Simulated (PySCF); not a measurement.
# C2H9CoN2P3Se2 ([Co(NCSe)2(PH3)3]+): the cost of one run

Computed with PySCF 2.14.0 and routines of our own; the level stands in each step. Atoms count from 0.

## (1) The starting structure

19 atoms, charge 1, states of the metal's open shell are computed; geometry from: model geometry, bond lengths from ionic radii.

## (2) Ligand-field states: state-averaged CASSCF

Job settings and geometry (Å):

```
{"job": {"kind": "lf", "basis": {"metal": "x2c-TZVPall", "ligand": "x2c-SVPall"}, "nevpt": true}, "charge": 1, "metal": "Co", "open_shell": "d6"}
Co     0.000000     0.000000     0.000000
N      0.000000     0.000000     1.865000
C      0.000000     0.000000     3.035000
Se     0.000000     0.000000     4.815000
N      0.000000     0.000000    -1.865000
C      0.000000     0.000000    -3.035000
Se     0.000000     0.000000    -4.815000
P      2.245000     0.000000     0.000000
H      2.933430     1.241960     0.000000
H      2.933430    -0.620980     1.075569
H      2.933430    -0.620980    -1.075569
P     -1.122500     1.944227     0.000000
H     -1.466715     2.540425     1.241960
H     -0.535245     3.078209    -0.620980
H     -2.398185     2.002640    -0.620980
P     -1.122500    -1.944227     0.000000
H     -1.466715    -2.540425     1.241960
H     -2.398185    -2.002640    -0.620980
H     -0.535245    -3.078209    -0.620980
```

With the program's defaults for keys left out, this is: state-averaged CASSCF of the metal d shell, SC-NEVPT2 on the averaged canonical orbitals, state-interaction spin-orbit coupling.

Run with:

```console
$ OMP_NUM_THREADS=1 python lf_run.py task.json out
```

One launch serves the whole session: the jobs run in the order shown.

**Question.** How long does this first job take on 1 thread of Arm Neoverse V1, shared host, and how much memory does it need?

About 85 s, with a peak of 0.92 GiB.
